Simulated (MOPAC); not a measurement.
Settings test, MOPAC on ZnO

Simulated with MOPAC 23.2.5. This is a test of settings. The cell was built from a prototype and was relaxed with r2SCAN in plane waves (unnamed code). Not every such cell is a known phase. All runs are without spin polarisation.

It is hexagonal, P6_3mc (No. 186); a = 3.235 Å, c = 5.211 Å in the conventional setting, 11.81 Å³ an atom. Around Zn lie 4 O at 1.97–1.98 Å; around O lie 4 Zn at 1.97–1.98 Å.

The base run uses PM7 on a cluster of 72 atoms.

```
PM7 1SCF GRADIENTS AUX(PRECISION=6) THREADS=1
crystal as a cluster of 3x3x2 conventional cells

Zn 0.000000 1 1.867925 1 10.409670 1
Zn 1.617670 1 0.933962 1 2.593242 1
O 0.000000 1 1.867925 1 1.966341 1
O 1.617670 1 0.933962 1 4.571817 1
Zn 0.000000 1 1.867925 1 5.198718 1
Zn 1.617670 1 0.933962 1 7.804194 1
O 0.000000 1 1.867925 1 7.177293 1
O 1.617670 1 0.933962 1 9.782769 1
Zn -1.617670 1 4.669812 1 10.409670 1
Zn 0.000000 1 3.735850 1 2.593242 1
O -1.617670 1 4.669812 1 1.966341 1
O 0.000000 1 3.735850 1 4.571817 1
Zn -1.617670 1 4.669812 1 5.198718 1
Zn 0.000000 1 3.735850 1 7.804194 1
O -1.617670 1 4.669812 1 7.177293 1
O 0.000000 1 3.735850 1 9.782769 1
Zn -3.235341 1 7.471700 1 10.409670 1
Zn -1.617670 1 6.537737 1 2.593242 1
O -3.235341 1 7.471700 1 1.966341 1
O -1.617670 1 6.537737 1 4.571817 1
Zn -3.235341 1 7.471700 1 5.198718 1
Zn -1.617670 1 6.537737 1 7.804194 1
O -3.235341 1 7.471700 1 7.177293 1
[... 35 lines left out ...]
O 4.853011 1 4.669812 1 1.966341 1
O 6.470682 1 3.735850 1 4.571817 1
Zn 4.853011 1 4.669812 1 5.198718 1
Zn 6.470682 1 3.735850 1 7.804194 1
O 4.853011 1 4.669812 1 7.177293 1
O 6.470682 1 3.735850 1 9.782769 1
Zn 3.235341 1 7.471700 1 10.409670 1
Zn 4.853011 1 6.537737 1 2.593242 1
O 3.235341 1 7.471700 1 1.966341 1
O 4.853011 1 6.537737 1 4.571817 1
Zn 3.235341 1 7.471700 1 5.198718 1
Zn 4.853011 1 6.537737 1 7.804194 1
O 3.235341 1 7.471700 1 7.177293 1
O 4.853011 1 6.537737 1 9.782769 1
Tv 9.706023 1 0.000000 1 0.000000 1
Tv -4.853011 1 8.405662 1 0.000000 1
Tv 0.000000 1 0.000000 1 10.421904 1
```

Command: `mopac run.mop`. It took 4.3 s on 1 thread of Arm Neoverse V1, on a shared host, peak memory 0.028 GiB.

It converged with a gap of 3.55 eV. MOPAC's gap is a Hartree-Fock orbital gap, usually far wider than a measured one, and its energy is the heat of formation.

Each further run moved one setting: method (Hamiltonian); CUTOFP (reach of the lattice sums in Å); CHARGE (charge of the cell); cluster (size of the cluster in conventional cells). Changes are from the base run, which isn't itself converged in every setting; energies of another Hamiltonian, functional, basis or charge aren't compared.

| setting | how it ended | gap change (eV) | energy change (meV/atom) | time (s) |
| --- | --- | --- | --- | --- |
| method = RM1 | refused | – | – | 0.06 |
| CUTOFP = 40 | refused | – | – | 0.05 |
| method = PM6-D3H4 | converged | -0.21 | – | 4.9 |
| CUTOFP = 10 | converged | 0.00 | 59.2 | 2 |
| CHARGE = 2 (poor on purpose) | refused | – | – | 0.06 |
| cluster = 1x1x1 (poor on purpose) | refused | – | – | 0.05 |

With method = RM1 nothing was computed: the Hamiltonian has no parameters for an element here. With CHARGE = 2 nothing was computed: the program refuses a charged unit cell. With cluster = 1x1x1 nothing was computed: the program stopped at its input check.

The end of the log, shortened, for method = RM1:

```
    NO.       ATOM           X           Y           Z
  O: (RM1): G.B. ROCHA, R.O. FREIRE, A.M.SIMAS, J.J.P. STEWART, J. COMP. CHEM. 27, 1101 (2006)
 DATA ARE NOT AVAILABLE FOR ELEMENT NO. 30
          SOME ELEMENTS HAVE BEEN SPECIFIED FOR WHICH
          NO PARAMETERS ARE AVAILABLE.  CALCULATION STOPPED.
          Parameters for some elements are missing
           Empirical Formula: O36 Zn36  =    72 atoms
 *     Error and normal termination messages reported in this calculation     *
 * Parameters for some elements are missing                                   *
 * JOB ENDED NORMALLY                                                         *
 TOTAL JOB TIME:             0.00 SECONDS
 == MOPAC DONE ==
```
